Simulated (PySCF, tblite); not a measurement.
# C₄H₇Cl₂FGe: geometry, infrared bands and NMR shifts

What infrared bands and NMR shifts should C₄H₇Cl₂FGe (`F[C@H]1C[CH2][GeH2][C]1(Cl)Cl`) show?

Programs: tblite 0.8.0 and PySCF 2.14.0, with density-fitted response routines of our own. Each step states its level of theory. These are calculated values for one molecule in the gas phase, unless marked as measured. Atoms count from 0, in the outputs and in this text.

**1. The molecule as given**

15 atoms, charge 0, multiplicity 1; geometry from: force field or distance geometry start.

Bonds of the start (Å): F0–C1 1.41, C1–C2 1.42, C2–C3 1.48, C3–Ge4 1.93, Ge4–C5 1.93, C5–Cl6 1.77, C5–Cl7 1.78, C5–C1 1.47, C1–H8 1.12, C2–H9 1.12, C2–H10 1.12, C3–H11 1.13, C3–H12 1.09, Ge4–H13 1.54, Ge4–H14 1.54.

**2. Geometry optimisation with GFN2-xTB**

What the job is given:

```
{"job": {"kind": "relax", "xc": "GFN2-xTB", "basis": "xTB"}, "charge": 0, "multiplicity": 1}
F      1.261300    -1.877700     0.635200
C      0.822300    -0.860700    -0.235200
C     -0.567400    -1.042600    -0.482900
C     -1.492200     0.016100    -0.010500
Ge    -0.310100     1.523000     0.231600
C      1.265100     0.417100     0.328400
Cl     2.546700     1.203900    -0.607400
Cl     1.833600     0.181900     1.995700
H      1.419600    -1.044800    -1.163800
H     -0.782000    -1.189500    -1.574700
H     -0.915900    -2.002200    -0.017500
H     -1.885200    -0.305200     0.996200
H     -2.293700     0.296300    -0.695600
H     -0.323900     2.466500    -0.991500
H     -0.582700     2.225600     1.570200
```

Started as:

```bash
$ OMP_NUM_THREADS=1 python probes_run.py task.json out
```

This one command runs all jobs of the session in turn.

The log of the run:

```text
step      E/eV     max force
  0    -757.90183    4.991
  1    -758.36971    1.228
  2    -758.44131    0.582
  3    -758.50293    0.548
  4    -758.52743    0.513
  5    -758.55962    0.405
  6    -758.57780    0.277
  7    -758.58783    0.201
  8    -758.59263    0.206
  9    -758.59736    0.176
 10    -758.60279    0.165
 11    -758.60751    0.148
 12    -758.61045    0.138
 13    -758.61245    0.128
 14    -758.61420    0.120
 15    -758.61568    0.095
 16    -758.61681    0.075
 17    -758.61785    0.094
 18    -758.61919    0.106
 19    -758.62108    0.148
 20    -758.62338    0.133
 21    -758.62590    0.161
 22    -758.62909    0.174
 23    -758.63384    0.245
 24    -758.64043    0.344
 25    -758.64798    0.307
 26    -758.65435    0.194
 27    -758.65824    0.164
 28    -758.66136    0.173
 29    -758.66587    0.212
 30    -758.67144    0.198
 31    -758.67584    0.249
 32    -758.68082    0.257
 33    -758.68549    0.195
 34    -758.69647    0.175
 35    -758.69987    0.137
 36    -758.70306    0.100
 37    -758.70462    0.112
 38    -758.70681    0.114
 39    -758.70898    0.107
 40    -758.71070    0.087
 41    -758.71190    0.086
 42    -758.71293    0.077
 43    -758.71401    0.092
 44    -758.71502    0.083
 45    -758.71593    0.080
 46    -758.71684    0.086
 47    -758.71782    0.088
 48    -758.71877    0.106
 49    -758.71954    0.078
 50    -758.72006    0.053
 51    -758.72045    0.051
 52    -758.72087    0.057
 53    -758.72141    0.069
 54    -758.72205    0.071
 55    -758.72273    0.083
 56    -758.72351    0.081
 57    -758.72465    0.098
 58    -758.72660    0.141
 59    -758.72972    0.179
 60    -758.73392    0.233
 61    -758.73952    0.234
 62    -758.74398    0.236
 63    -758.75072    0.293
 64    -758.76190    0.343
 65    -758.78510    0.620
 66    -758.81189    0.588
 67    -758.84052    0.460
 68    -758.87161    0.444
 69    -758.88696    0.344
 70    -758.90019    0.578
 71    -758.91921    0.363
 72    -758.93709    0.242
 73    -758.94565    0.455
 74    -758.96067    0.298
 75    -758.96908    0.259
 76    -758.98464    0.183
 77    -758.98925    0.181
 78    -758.99275    0.132
 79    -758.99447    0.129
 80    -758.99637    0.119
 81    -758.99770    0.066
 82    -758.99846    0.059
 83    -758.99897    0.049
 84    -758.99925    0.034
 85    -758.99946    0.032
 86    -758.99965    0.032
 87    -758.99979    0.032
 88    -758.99991    0.031
 89    -759.00005    0.026
 90    -759.00021    0.030
 91    -759.00036    0.027
 92    -759.00047    0.023
 93    -759.00055    0.022
 94    -759.00065    0.029
 95    -759.00076    0.028
 96    -759.00085    0.020
 97    -759.00089    0.008
```

The steps of the relaxation: (not every step is listed)

```csv
step,energy from step 0 (eV),largest force (eV/Å)
0,0.0000,4.9914
1,-0.4679,1.2279
2,-0.5395,0.5820
3,-0.6011,0.5480
4,-0.6256,0.5130
5,-0.6578,0.4048
6,-0.6760,0.2775
7,-0.6860,0.2005
8,-0.6908,0.2064
16,-0.7150,0.0751
24,-0.7386,0.3442
32,-0.7790,0.2572
40,-0.8089,0.0875
48,-0.8169,0.1056
56,-0.8217,0.0813
64,-0.8601,0.3431
72,-1.0353,0.2418
80,-1.0945,0.1187
88,-1.0981,0.0310
92,-1.0986,0.0228
93,-1.0987,0.0218
94,-1.0988,0.0295
95,-1.0989,0.0275
96,-1.0990,0.0199
97,-1.0991,0.0084
```

Distances of close pairs at the start and the end, largest changes first:

```
   bond  before (Å)  after (Å)  change (Å)
  C1–C2       1.423      1.524      +0.100
 Ge4–C5       1.927      1.996      +0.068
 C3–Ge4       1.930      1.990      +0.059
  C2–C3       1.483      1.535      +0.052
  C1–C5       1.465      1.517      +0.052
Ge4–H13       1.545      1.500      -0.045
Ge4–H14       1.536      1.498      -0.038
 C3–H11       1.127      1.090      -0.038
```

The final coordinates are the input of the step that follows.

**3. Harmonic vibrations with GFN2-xTB**

What the job is given:

```
{"job": {"kind": "ir", "xc": "GFN2-xTB", "basis": "xTB"}, "charge": 0, "multiplicity": 1}
F      0.446975    -1.184244     1.442947
C      0.803633    -0.948345     0.122560
C     -0.467373    -1.048832    -0.711560
C     -1.483828    -0.028100    -0.180862
Ge    -0.390281     1.459223     0.560982
C      1.289952     0.488178     0.096174
Cl     1.796985     0.907831    -1.544941
Cl     2.651437     0.715051     1.198530
H      1.565587    -1.686660    -0.145147
H     -0.211673    -0.841787    -1.750008
H     -0.863441    -2.063041    -0.648421
H     -2.075417    -0.472608     0.619143
H     -2.170278     0.280546    -0.966032
H     -0.423797     2.774746    -0.158905
H     -0.472894     1.656033     2.043626
```

The log of the run:

```text
mode    cm-1     km/mol
  1      72.1      1.15
  2     112.6      0.26
  3     139.8      2.42
  4     179.9      2.34
  5     195.0     11.97
  6     235.5      1.80
  7     308.0      5.42
  8     350.5      2.65
  9     383.7     13.52
 10     425.1     19.10
 11     466.4      8.40
 12     534.7     10.26
 13     566.5     24.40
 14     600.5    114.52
 15     658.9     52.68
 16     748.9     17.46
 17     764.7     23.09
 18     799.3    126.50
 19     848.4     47.96
 20     903.6     30.00
 21     928.8      4.54
 22     990.9     18.06
 23    1044.5      5.53
 24    1091.7     12.21
 25    1130.5     19.37
 26    1151.7      4.21
 27    1233.1      2.28
 28    1246.1      3.10
 29    1262.0     11.62
 30    1307.6      1.71
 31    1442.4      2.63
 32    1467.7     14.61
 33    1985.7    120.40
 34    2054.1    359.70
 35    2945.9     27.09
 36    2981.1      6.97
 37    2995.1     27.72
 38    3004.4     11.73
 39    3013.1     24.86
```

Which atoms move in the most intense modes:

```
cm⁻¹  km/mol                                 atoms
 600   114.5                    H13 46 %, H14 36 %
 659    52.7  C3 22 %, H11 13 %, C2 10 %, H14 10 %
 799   126.5                    H13 46 %, H14 44 %
 848    48.0                      C5 45 %, F0 10 %
 904    30.0    C1 20 %, C5 15 %, C2 13 %, H9 12 %
1986   120.4                    H13 57 %, H14 42 %
2054   359.7                    H14 57 %, H13 41 %
2995    27.7                    H10 80 %, H11 10 %
```

**4. Shielding tensors: PBE0/pcSseg-1**

The job, as its differences from that of step 3:

```diff
@@ -1,2 +1,2 @@
-{"job": {"kind": "ir", "xc": "GFN2-xTB", "basis": "xTB"}, "charge": 0, "multiplicity": 1}
+{"job": {"kind": "nmr", "xc": "PBE0", "basis": "pcSseg-1"}, "charge": 0, "multiplicity": 1}
 F      0.446975    -1.184244     1.442947
```

Method: GIAO PBE0/pcSseg-1 NMR shielding, non-relativistic, gas phase.

The log of the run:

```text
coarse grid: 63376 points
cycle   1  E = -3252.6384652390  dE =  3.763e-01  |g| = 1.011e+00  |ddm| = 3.779e+00
cycle   2  E = -3252.5333231992  dE =  1.051e-01  |g| = 1.227e+00  |ddm| = 1.423e+00
cycle   3  E = -3252.7364165271  dE = -2.031e-01  |g| = 2.035e-01  |ddm| = 1.035e+00
cycle   4  E = -3252.7440689916  dE = -7.652e-03  |g| = 7.759e-02  |ddm| = 2.340e-01
cycle   5  E = -3252.7451018250  dE = -1.033e-03  |g| = 1.169e-02  |ddm| = 6.906e-02
cycle   6  E = -3252.7451293853  dE = -2.756e-05  |g| = 4.268e-03  |ddm| = 1.475e-02
cycle   7  E = -3252.7451326771  dE = -3.292e-06  |g| = 9.740e-04  |ddm| = 4.410e-03
final grid: 130576 points
cycle   8  E = -3252.7451690655  dE =  1.363e-08  |g| = 1.228e-03  |ddm| = 2.876e-03
cycle   9  E = -3252.7451687720  dE =  2.935e-07  |g| = 1.755e-03  |ddm| = 2.837e-03
cycle  10  E = -3252.7451693440  dE = -5.720e-07  |g| = 1.675e-04  |ddm| = 1.656e-03
cycle  11  E = -3252.7451693498  dE = -5.801e-09  |g| = 3.952e-05  |ddm| = 1.814e-04
cycle  12  E = -3252.7451693501  dE = -2.901e-10  |g| = 6.332e-06  |ddm| = 3.789e-05
converged SCF energy = -3252.7451693501

GIAO shielding tensors (ppm)
atom      isotropic    diamagn.    paramagn.     s11        s22        s33       span
  0 F      363.048     474.981    -111.933    324.309    361.149    403.686     79.376
  1 C       82.258     242.911    -160.653     62.307     75.197    109.272     46.965
  2 C      154.280     246.440     -92.161    135.450    154.955    172.434     36.984
  3 C      178.944     246.924     -67.980    156.559    183.869    196.405     39.846
  4 Ge    1399.665    2752.558   -1352.892   1341.122   1351.056   1506.819    165.697
  5 C       98.964     246.562    -147.598     69.879    108.466    118.546     48.667
  6 Cl     678.956    1146.470    -467.514    426.749    636.452    973.667    546.918
  7 Cl     713.243    1145.809    -432.567    435.147    683.042   1021.539    586.392
  8 H       26.909      29.106      -2.196     24.500     26.025     30.203      5.703
  9 H       29.421      29.110       0.311     24.305     29.053     34.905     10.600
 10 H       29.331      28.526       0.805     23.776     27.014     37.203     13.427
 11 H       30.104      28.579       1.525     25.066     26.565     38.681     13.616
 12 H       30.393      28.112       2.281     24.972     26.916     39.290     14.318
 13 H       27.230      27.880      -0.650     20.579     22.519     38.590     18.011
 14 H       27.022      27.914      -0.892     20.233     22.026     38.806     18.573
```

It took 1.9 min on 1 thread of Intel Xeon at 2.50GHz, shared host; peak memory 1 GiB.

Shifts follow as δ = σ(reference) − σ, with reference shieldings (ppm) from runs at the same level and on the same kind of geometry: 1H TMS 31.72, 13C TMS 186.9, 19F CFCl3 170.9, 73Ge GeMe4 1331, 35Cl HCl 950. The references are single molecules in the gas phase, so shifts against H2O, NH3, PH3, H3PO4 or CFCl3 are not on the usual liquid scales and can be off by tens of ppm.

```csv
atoms,environment,σ (ppm),δ (ppm)
C1,sp3 CH bonded to F,82.3,104.7
C5,fully substituted sp3 carbon bonded to 2 Cl and Ge,99.0,88.0
C2,sp3 CH2 in a ring,154.3,32.6
C3,sp3 CH2 bonded to Ge,178.9,8.0
H8,hydrogen on an sp3 CH bonded to F,26.91,4.81
H14,"hydrogen on a germanium bonded to 2 C, in a 5-membered ring",27.02,4.70
H13,"hydrogen on a germanium bonded to 2 C, in a 5-membered ring",27.23,4.49
H10,hydrogen on an sp3 CH2 in a ring,29.33,2.39
H9,hydrogen on an sp3 CH2 in a ring,29.42,2.30
H11,hydrogen on an sp3 CH2 bonded to Ge,30.10,1.61
H12,hydrogen on an sp3 CH2 bonded to Ge,30.39,1.32
F0,fluorine on an sp3 carbon,363.0,-192.1
Ge4,"germanium bonded to 2 C, 2 H, in a 5-membered ring",1400,-69
Cl6,chlorine bonded to C,679,271
Cl7,chlorine bonded to C,713,237
```

The run also stored atomic charges by several schemes (e):

| atoms | Mulliken | IAO | Hirshfeld | ESP fit |
| --- | --- | --- | --- | --- |
| F0 | -0.32 | -0.32 | -0.09 | -0.15 |
| C1 | 0.27 | 0.17 | 0.04 | 0.03 |
| C2 | -0.17 | -0.27 | -0.09 | -0.02 |
| C3 | -0.46 | -0.50 | -0.15 | -0.26 |
| Ge4 | 0.57 | 0.64 | 0.32 | 0.41 |
| C5 | -0.63 | -0.22 | -0.03 | -0.37 |
| Cl6 | 0.00 | -0.06 | -0.03 | -0.01 |
| Cl7 | 0.00 | -0.05 | -0.06 | 0.00 |

Mayer bond orders: F0–C1 0.86, C1–C2 1.02, C2–C3 0.98, C3–Ge4 0.97, Ge4–C5 0.69, C5–Cl6 1.03, C5–Cl7 1.05, C5–C1 0.87.

Ring of atoms C1, C2, C3, Ge4, C5: NICS(0) -5.3, NICS(1) -4.7, NICS(1)zz -3.8 ppm (means of both faces).

**5. Results**

| quantity | value |
| --- | --- |
| strongest single infrared mode (GFN2-xTB) | 2054 cm⁻¹, 360 km/mol |
| zero-point energy (GFN2-xTB) | 60.9 kcal/mol |
| 13C shifts against TMS (PBE0/pcSseg-1) | 104.7, 88.0, 32.6, 8.0 ppm |
| 1H shifts against TMS (PBE0/pcSseg-1) | 4.81, 4.70, 4.49, 2.39, 2.30, 1.61, 1.32 ppm |
| 19F shifts against CFCl3 (PBE0/pcSseg-1) | -192.1 ppm |
| 73Ge shifts against GeMe4 (PBE0/pcSseg-1) | -69 ppm |
| 35Cl shifts against HCl (PBE0/pcSseg-1) | 271, 237 ppm |

**Reading.** Over 97 steps the energy fell by 1.099 eV; of the close pairs, C1–C2 changed most, 1.423 to 1.524 Å. No mode is imaginary among the 39: a minimum at this level. The strongest single mode, at 2054 cm⁻¹, moves mainly H14 and H13. Unscaled tight-binding wavenumbers are off by several per cent, some by more. Its intensities can rank the bands wrongly. C5 stands next to heavy halogen, whose spin-orbit shielding this run leaves out, so the computed shift lies too far downfield, most of all for carbon beside Br or I. The most deshielded hydrogen is H8 (hydrogen on an sp3 CH bonded to F), at 4.81 ppm: its carbon carries F, an electronegative neighbour. At PBE0/pcSseg-1: Shielding is most anisotropic at Cl7 (span 586 ppm, paramagnetic term -433 ppm). Spin-orbit coupling is left out, which matters for shieldings and couplings at and beside the heavy atoms.
